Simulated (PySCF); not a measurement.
# Ways to converge the SCF of SnP⁺ (triplet)

The same problem is solved with other solver options, one edit a run.

Method: each script names its method and basis; program: PySCF 2.14.0.

6 further runs of the same task are left out: 1 for a known fault of the program, 5 that didn't finish.

## (1) Starting geometry

SnP⁺ (triplet): 2 atoms, charge 1, spin multiplicity 3.

Bond lengths: Sn1–P2 2.641 Å.

## (2) The run that the others are compared with

Input file input.py:

```python
from pyscf import gto, scf, mp

mol = gto.M(
    atom='Sn 0 0 0; P 0 0 2.641',
    basis='crenbl',
    ecp={'Sn': 'crenbl', 'P': 'crenbl'},
    charge=1,
    spin=2,
    symmetry=True,
    verbose=4,
)
mf = scf.UHF(mol)
mf.kernel()
mp.MP2(mf).kernel()
mf.dip_moment()
print('orbital energies (hartree):', [e[max(0, n-3):n+3].round(4) for e, n in zip(mf.mo_energy, mol.nelec)])
```

Command:

```
$ OMP_NUM_THREADS=1 python input.py
```

Its log is not repeated here.

In short: E(SCF) = -74.093236 Eh, 15 cycles, E(MP2) − E(SCF) = -0.23911 Eh, ⟨S²⟩ = 2.057.

The bond length is a typed value, not an optimised one. The dipole of an ion depends on the origin. The triplet is typed in the script; nothing here shows that it is the ground state.

## (3) Smearing width 0.005 hartree

Run 1 changes smearing width: none → 0.005 hartree; step after the SCF: mp2 → none.

Edit input.py of step 2 so:

```diff
@@ -1,2 +1,2 @@
-from pyscf import gto, scf, mp
+from pyscf import gto, scf
 
@@ -12,4 +12,4 @@
 mf = scf.UHF(mol)
+mf = scf.addons.smearing_(mf, sigma=0.005, method='fermi')
 mf.kernel()
-mp.MP2(mf).kernel()
 mf.dip_moment()
```

Command:

```
$ OMP_NUM_THREADS=1 python input.py
```

Output:

```text
PySCF version 2.14.0

[INPUT] verbose = 4
[INPUT] num. atoms = 2
[INPUT] num. electrons = 18
[INPUT] charge = 1
[INPUT] spin (= nelec alpha-beta = 2S) = 2
[INPUT] symmetry True subgroup None
[INPUT] Mole.unit = angstrom
[INPUT] Symbol           X                Y                Z      unit          X                Y                Z       unit  Magmom
[INPUT]  1 Sn     0.000000000000   0.000000000000   0.000000000000 AA    0.000000000000   0.000000000000   0.000000000000 Bohr   0.0
[INPUT]  2 P      0.000000000000   0.000000000000   2.641000000000 AA    0.000000000000   0.000000000000   4.990766694976 Bohr   0.0

nuclear repulsion = 14.0259010845892
point group symmetry = Coov
symmetry origin: [0.         0.         1.15171539]
symmetry axis x: [1. 0. 0.]
symmetry axis y: [0. 1. 0.]
symmetry axis z: [0. 0. 1.]
num. orbitals of irrep A1 = 18
num. orbitals of irrep E1x = 11
num. orbitals of irrep E1y = 11
num. orbitals of irrep E2x = 4
num. orbitals of irrep E2y = 4
number of shells = 18
number of NR pGTOs = 48
number of NR cGTOs = 48
basis = crenbl
ecp = {'Sn': 'crenbl', 'P': 'crenbl'}

******** <class 'pyscf.scf.smearing.SmearingSymAdaptedUHF'> ********
method = SmearingSymAdaptedUHF
initial guess = minao
damping factor = 0
level_shift factor = 0
DIIS = <class 'pyscf.scf.diis.CDIIS'>
diis_start_cycle = 1
diis_space = 8
diis_damp = 0
SCF conv_tol = 1e-09
SCF conv_tol_grad = None
SCF max_cycles = 50
direct_scf = True
direct_scf_tol = 1e-13
number electrons alpha = 10  beta = 8
Freeze 0 electrons in irreps []
    18 free electrons in irreps A1 E1x E1y E2x E2y
Set gradient conv threshold to 3.16228e-05
init E= -61.3436123472781
    sigma = 0.005  Optimized mu = -0.434668890438  entropy = 2.82072378276
    Total E(T) = -73.3463976605545  Free energy = -73.3605012794684  E0 = -73.3534494700115
cycle= 1 E= -73.3463976605545  delta_E=  -12  |g|= 2.11  |ddm|= 3.48
    sigma = 0.005  Optimized mu = -0.501609949723  entropy = 0.0525671764652
    Total E(T) = -72.5856307831089  Free energy = -72.5858936189912  E0 = -72.5857622010501
cycle= 2 E= -72.5856307831089  delta_E= 0.761  |g|= 2.18  |ddm|= 5.76
    sigma = 0.005  Optimized mu = -0.367288739617  entropy = 2.77259466611
    Total E(T) = -73.6544641826736  Free energy = -73.6683271560042  E0 = -73.6613956693389
cycle= 3 E= -73.6544641826736  delta_E= -1.07  |g|= 0.927  |ddm|= 4.31
    sigma = 0.005  Optimized mu = -0.419862949436  entropy = 2.77260198252
    Total E(T) = -73.9008014871805  Free energy = -73.9146644970931  E0 = -73.9077329921368
cycle= 4 E= -73.9008014871805  delta_E= -0.246  |g|= 0.122  |ddm|= 0.716
    sigma = 0.005  Optimized mu = -0.385499356075  entropy = 2.77258872225
    Total E(T) = -73.9033522154066  Free energy = -73.9172151590179  E0 = -73.9102836872123
cycle= 5 E= -73.9033522154066  delta_E= -0.00255  |g|= 0.0214  |ddm|= 0.282
    sigma = 0.005  Optimized mu = -0.385687207577  entropy = 2.77258872225
    Total E(T) = -73.9037149727792  Free energy = -73.9175779163904  E0 = -73.9106464445848
cycle= 6 E= -73.9037149727792  delta_E= -0.000363  |g|= 0.00767  |ddm|= 0.0652
    sigma = 0.005  Optimized mu = -0.384317024532  entropy = 2.77258872224
    Total E(T) = -73.9038946535012  Free energy = -73.9177575971125  E0 = -73.9108261253069
cycle= 7 E= -73.9038946535012  delta_E= -0.00018  |g|= 0.00978  |ddm|= 0.0532
    sigma = 0.005  Optimized mu = -0.384721341029  entropy = 2.77258872224
    Total E(T) = -73.9039638164434  Free energy = -73.9178267600546  E0 = -73.910895288249
cycle= 8 E= -73.9039638164434  delta_E= -6.92e-05  |g|= 0.0011  |ddm|= 0.0241
    sigma = 0.005  Optimized mu = -0.384560042109  entropy = 2.77258872224
    Total E(T) = -73.9039661167879  Free energy = -73.9178290603992  E0 = -73.9108975885936
cycle= 9 E= -73.9039661167879  delta_E= -2.3e-06  |g|= 0.000278  |ddm|= 0.00521
    sigma = 0.005  Optimized mu = -0.384576294224  entropy = 2.77258872224
    Total E(T) = -73.903966167342  Free energy = -73.9178291109532  E0 = -73.9108976391476
cycle= 10 E= -73.903966167342  delta_E= -5.06e-08  |g|= 3e-05  |ddm|= 0.000512
    sigma = 0.005  Optimized mu = -0.384585517413  entropy = 2.77258872224
    Total E(T) = -73.9039661682097  Free energy = -73.917829111821  E0 = -73.9108976400153
cycle= 11 E= -73.9039661682097  delta_E= -8.68e-10  |g|= 7.47e-06  |ddm|= 0.000112
    sigma = 0.005  Optimized mu = -0.384585912726  entropy = 2.77258872224
    Total E(T) = -73.9039661682125  Free energy = -73.9178291118237  E0 = -73.9108976400181
Extra cycle  E= -73.9039661682125  delta_E= -2.73e-12  |g|= 1.02e-05  |ddm|= 1.47e-05
converged SCF energy = -73.9039661682125  <S^2> = -2.8421709e-14  2S+1 = 1

WARN: System has nonzero charge 1; the dipole moment is origin-dependent.
Location of origin: [0. 0. 0.]

Dipole moment(X, Y, Z, Debye):  0.00000,  0.00000,  2.50689
orbital energies (hartree): [array([-0.5371, -0.3846, -0.3846, -0.201 , -0.201 , -0.1142]), array([-0.9764, -0.7488, -0.5371, -0.3846, -0.3846, -0.201 ])]
```

It took 0.54 s on 1 thread of Intel Xeon 6975P-C, shared host.

Outcome: E(SCF) = -73.903966 Eh, 11 cycles, ⟨S²⟩ = 0.000.

Smearing with one chemical potential does not keep the typed spin. The energy is that at the smeared occupations, without the entropy term. Smearing with one chemical potential need not keep the typed spin, and ⟨S²⟩ has no meaning at fractional occupations. Both spins end with the same levels: the smearing has lost the typed open shell.

## (4) Point-group symmetry off

Run 2 changes point-group symmetry: on → off.

Edit input.py of step 2 so:

```diff
@@ -8,3 +8,2 @@
     spin=2,
-    symmetry=True,
     verbose=4,
```

Command:

```
$ OMP_NUM_THREADS=1 python input.py
```

Output:

```text
PySCF version 2.14.0

[INPUT] verbose = 4
[INPUT] num. atoms = 2
[INPUT] num. electrons = 18
[INPUT] charge = 1
[INPUT] spin (= nelec alpha-beta = 2S) = 2
[INPUT] symmetry False subgroup None
[INPUT] Mole.unit = angstrom
[INPUT] Symbol           X                Y                Z      unit          X                Y                Z       unit  Magmom
[INPUT]  1 Sn     0.000000000000   0.000000000000   0.000000000000 AA    0.000000000000   0.000000000000   0.000000000000 Bohr   0.0
[INPUT]  2 P      0.000000000000   0.000000000000   2.641000000000 AA    0.000000000000   0.000000000000   4.990766694976 Bohr   0.0

nuclear repulsion = 14.0259010845892
number of shells = 18
number of NR pGTOs = 48
number of NR cGTOs = 48
basis = crenbl
ecp = {'Sn': 'crenbl', 'P': 'crenbl'}

******** <class 'pyscf.scf.uhf.UHF'> ********
method = UHF
initial guess = minao
damping factor = 0
level_shift factor = 0
DIIS = <class 'pyscf.scf.diis.CDIIS'>
diis_start_cycle = 1
diis_space = 8
diis_damp = 0
SCF conv_tol = 1e-09
SCF conv_tol_grad = None
SCF max_cycles = 50
direct_scf = True
direct_scf_tol = 1e-13
number electrons alpha = 10  beta = 8
Set gradient conv threshold to 3.16228e-05
init E= -61.3436123472781
[... the frontier-level lines of each cycle are left out ...]

cycle= 1 E= -73.4961661499798  delta_E= -12.2  |g|= 1.09  |ddm|= 3.53

cycle= 2 E= -73.3495978004758  delta_E= 0.147  |g|= 0.835  |ddm|= 4.86
cycle= 3 E= -73.9315038339895  delta_E= -0.582  |g|= 0.328  |ddm|= 3.35
cycle= 4 E= -74.0664897266434  delta_E= -0.135  |g|= 0.0744  |ddm|= 0.499
cycle= 5 E= -74.0822505598157  delta_E= -0.0158  |g|= 0.0367  |ddm|= 0.287
cycle= 6 E= -74.0897952422338  delta_E= -0.00754  |g|= 0.0201  |ddm|= 0.26
cycle= 7 E= -74.092497964977  delta_E= -0.0027  |g|= 0.00912  |ddm|= 0.137
cycle= 8 E= -74.0929760566121  delta_E= -0.000478  |g|= 0.00459  |ddm|= 0.0673
cycle= 9 E= -74.0930851103208  delta_E= -0.000109  |g|= 0.00338  |ddm|= 0.0266
cycle= 10 E= -74.0931968120411  delta_E= -0.000112  |g|= 0.00184  |ddm|= 0.0417
cycle= 11 E= -74.09323418026  delta_E= -3.74e-05  |g|= 0.000502  |ddm|= 0.0337
cycle= 12 E= -74.0932357373677  delta_E= -1.56e-06  |g|= 0.000235  |ddm|= 0.00653
cycle= 13 E= -74.0932358678614  delta_E= -1.3e-07  |g|= 8.48e-05  |ddm|= 0.00108
cycle= 14 E= -74.0932358957398  delta_E= -2.79e-08  |g|= 2.85e-05  |ddm|= 0.000457
cycle= 15 E= -74.0932358996915  delta_E= -3.95e-09  |g|= 6.9e-06  |ddm|= 0.000193
cycle= 16 E= -74.0932358998862  delta_E= -1.95e-10  |g|= 2.44e-06  |ddm|= 4.02e-05
Extra cycle  E= -74.093235899902  delta_E= -1.58e-11  |g|= 1.34e-06  |ddm|= 9.37e-06
converged SCF energy = -74.093235899902  <S^2> = 2.0570167  2S+1 = 3.0377734

******** <class 'pyscf.mp.ump2.UMP2'> ********
nocc = (np.int64(10), np.int64(8)), nmo = (48, 48)
E(UMP2) = -74.3323464037923  E_corr = -0.239110503890337
E(SCS-UMP2) = -74.3225657914605  E_corr = -0.229329891558536
E_corr(same-spin) = -0.0664646689729251
E_corr(oppo-spin) = -0.172645834917412

WARN: System has nonzero charge 1; the dipole moment is origin-dependent.
Location of origin: [0. 0. 0.]

Dipole moment(X, Y, Z, Debye): -0.00000,  0.00000,  1.15265
orbital energies (hartree): [array([-0.5687, -0.5687, -0.5368, -0.2234, -0.2234, -0.1161]), array([-0.8729, -0.7258, -0.499 , -0.2393, -0.2393, -0.1177])]
```

Wall time 0.71 s (1 thread of Intel Xeon 6975P-C, shared host).

Outcome: E(SCF) = -74.093236 Eh (no change), E(MP2) − E(SCF) = -0.23911 Eh, ⟨S²⟩ = 2.057.

## (5) Convergence threshold 1e-13 hartree

Run 3 changes convergence threshold: default → 1e-13 hartree.

Edit input.py of step 2 so:

```diff
@@ -12,2 +12,3 @@
 mf = scf.UHF(mol)
+mf.conv_tol = 1e-13
 mf.kernel()
```

Command:

```
$ OMP_NUM_THREADS=1 python input.py
```

Output:

```text
[lines on the frontier levels of each cycle are left out]
PySCF version 2.14.0

[INPUT] verbose = 4
[INPUT] num. atoms = 2
[INPUT] num. electrons = 18
[INPUT] charge = 1
[INPUT] spin (= nelec alpha-beta = 2S) = 2
[INPUT] symmetry True subgroup None
[INPUT] Mole.unit = angstrom
[INPUT] Symbol           X                Y                Z      unit          X                Y                Z       unit  Magmom
[INPUT]  1 Sn     0.000000000000   0.000000000000   0.000000000000 AA    0.000000000000   0.000000000000   0.000000000000 Bohr   0.0
[INPUT]  2 P      0.000000000000   0.000000000000   2.641000000000 AA    0.000000000000   0.000000000000   4.990766694976 Bohr   0.0

nuclear repulsion = 14.0259010845892
point group symmetry = Coov
symmetry origin: [0.         0.         1.15171539]
symmetry axis x: [1. 0. 0.]
symmetry axis y: [0. 1. 0.]
symmetry axis z: [0. 0. 1.]
num. orbitals of irrep A1 = 18
num. orbitals of irrep E1x = 11
num. orbitals of irrep E1y = 11
num. orbitals of irrep E2x = 4
num. orbitals of irrep E2y = 4
number of shells = 18
number of NR pGTOs = 48
number of NR cGTOs = 48
basis = crenbl
ecp = {'Sn': 'crenbl', 'P': 'crenbl'}

******** <class 'pyscf.scf.uhf_symm.SymAdaptedUHF'> ********
method = SymAdaptedUHF
initial guess = minao
damping factor = 0
level_shift factor = 0
DIIS = <class 'pyscf.scf.diis.CDIIS'>
diis_start_cycle = 1
diis_space = 8
diis_damp = 0
SCF conv_tol = 1e-13
SCF conv_tol_grad = None
SCF max_cycles = 50
direct_scf = True
direct_scf_tol = 1e-13
number electrons alpha = 10  beta = 8
Freeze 0 electrons in irreps []
    18 free electrons in irreps A1 E1x E1y E2x E2y
Set gradient conv threshold to 3.16228e-07
init E= -61.3436123472781

cycle= 1 E= -73.4961661499798  delta_E= -12.2  |g|= 1.09  |ddm|= 3.53

cycle= 2 E= -73.3495978004759  delta_E= 0.147  |g|= 0.835  |ddm|= 4.86
cycle= 3 E= -73.9133814576461  delta_E= -0.564  |g|= 0.345  |ddm|= 3.35
cycle= 4 E= -74.0622735752468  delta_E= -0.149  |g|= 0.0824  |ddm|= 0.515
cycle= 5 E= -74.0809547925583  delta_E= -0.0187  |g|= 0.0387  |ddm|= 0.298
cycle= 6 E= -74.0893827822541  delta_E= -0.00843  |g|= 0.0214  |ddm|= 0.272
cycle= 7 E= -74.092373493203  delta_E= -0.00299  |g|= 0.00994  |ddm|= 0.14
cycle= 8 E= -74.092944253043  delta_E= -0.000571  |g|= 0.00507  |ddm|= 0.0746
cycle= 9 E= -74.0930590658815  delta_E= -0.000115  |g|= 0.00361  |ddm|= 0.026
cycle= 10 E= -74.0931874059422  delta_E= -0.000128  |g|= 0.00202  |ddm|= 0.0439
cycle= 11 E= -74.093233167398  delta_E= -4.58e-05  |g|= 0.000701  |ddm|= 0.0371
cycle= 12 E= -74.0932358299676  delta_E= -2.66e-06  |g|= 0.000197  |ddm|= 0.00827
cycle= 13 E= -74.0932358904203  delta_E= -6.05e-08  |g|= 6.92e-05  |ddm|= 0.00101
cycle= 14 E= -74.0932358993498  delta_E= -8.93e-09  |g|= 1.56e-05  |ddm|= 0.000424
cycle= 15 E= -74.0932358998711  delta_E= -5.21e-10  |g|= 4.35e-06  |ddm|= 0.000108
cycle= 16 E= -74.0932358999063  delta_E= -3.52e-11  |g|= 1.41e-06  |ddm|= 3.15e-05
cycle= 17 E= -74.0932358999107  delta_E= -4.43e-12  |g|= 4.43e-07  |ddm|= 1.21e-05
cycle= 18 E= -74.093235899911  delta_E= -2.7e-13  |g|= 1.28e-07  |ddm|= 4.05e-06
cycle= 19 E= -74.0932358999112  delta_E= -1.56e-13  |g|= 3.03e-08  |ddm|= 1.18e-06
cycle= 20 E= -74.0932358999113  delta_E= -1.28e-13  |g|= 2.34e-08  |ddm|= 1.1e-07
cycle= 21 E= -74.0932358999111  delta_E= 2.13e-13  |g|= 2.36e-08  |ddm|= 6.14e-08
cycle= 22 E= -74.0932358999113  delta_E= -1.99e-13  |g|= 9.24e-09  |ddm|= 2.67e-07
cycle= 23 E= -74.0932358999113  delta_E=    0  |g|= 8.64e-09  |ddm|= 2e-08
Extra cycle  E= -74.0932358999111  delta_E= 1.56e-13  |g|= 6.39e-09  |ddm|= 3.72e-08
converged SCF energy = -74.0932358999111  <S^2> = 2.0570165  2S+1 = 3.0377732

******** <class 'pyscf.mp.ump2.UMP2'> ********
nocc = (np.int64(10), np.int64(8)), nmo = (48, 48)
E(UMP2) = -74.33234642441  E_corr = -0.239110524498874
E(SCS-UMP2) = -74.3225658112542  E_corr = -0.22932991134306
E_corr(same-spin) = -0.0664646746795254
E_corr(oppo-spin) = -0.172645849819348

WARN: System has nonzero charge 1; the dipole moment is origin-dependent.
Location of origin: [0. 0. 0.]

Dipole moment(X, Y, Z, Debye):  0.00000,  0.00000,  1.15265
orbital energies (hartree): [array([-0.5687, -0.5687, -0.5368, -0.2234, -0.2234, -0.1161]), array([-0.8729, -0.7258, -0.499 , -0.2393, -0.2393, -0.1177])]
```

It took 0.74 s on 1 thread of Intel Xeon 6975P-C, shared host.

This run: E(SCF) = -74.093236 Eh (no change), 23 cycles, E(MP2) − E(SCF) = -0.23911 Eh, ⟨S²⟩ = 2.057.

## (6) Comparison

| run | E(SCF) (hartree) | from base (eV) | cycles | gap, α spin (eV) | after the SCF |
| --- | --- | --- | --- | --- | --- |
| base | -74.093236 | 0 | 15 | 8.53 | MP2 correlation -6.507 eV |
| smearing width 0.005 hartree | -73.903966 | not comparable | 11 | n/a | n/a |
| point-group symmetry off | -74.093236 | 0.0000 | 16 | 8.53 | MP2 correlation -6.507 eV |
| convergence threshold 1e-13 hartree | -74.093236 | 0.0000 | 23 | 8.53 | MP2 correlation -6.507 eV |

Wall time on 1 thread of Intel Xeon 6975P-C, shared host, start-up included: base 0.74 s; smearing width 0.005 hartree 0.54 s; point-group symmetry off 0.71 s; convergence threshold 1e-13 hartree 0.74 s.

Distance from each run's final energy (log10 hartree) by cycle:

```
                                run  cycle 1  cycle 2  cycle 3  cycle 5  cycle 8  cycle 12
                               base     -0.2     -0.1     -0.7     -1.9     -3.5      -7.2
       smearing width 0.005 hartree     -0.3      0.1     -0.6     -3.2     -5.6      done
           point-group symmetry off     -0.2     -0.1     -0.8     -2.0     -3.6      -6.8
convergence threshold 1e-13 hartree     -0.2     -0.1     -0.7     -1.9     -3.5      -7.2
```

What this shows: With point-group symmetry off or convergence threshold 1e-13 hartree the SCF ends at the base energy.
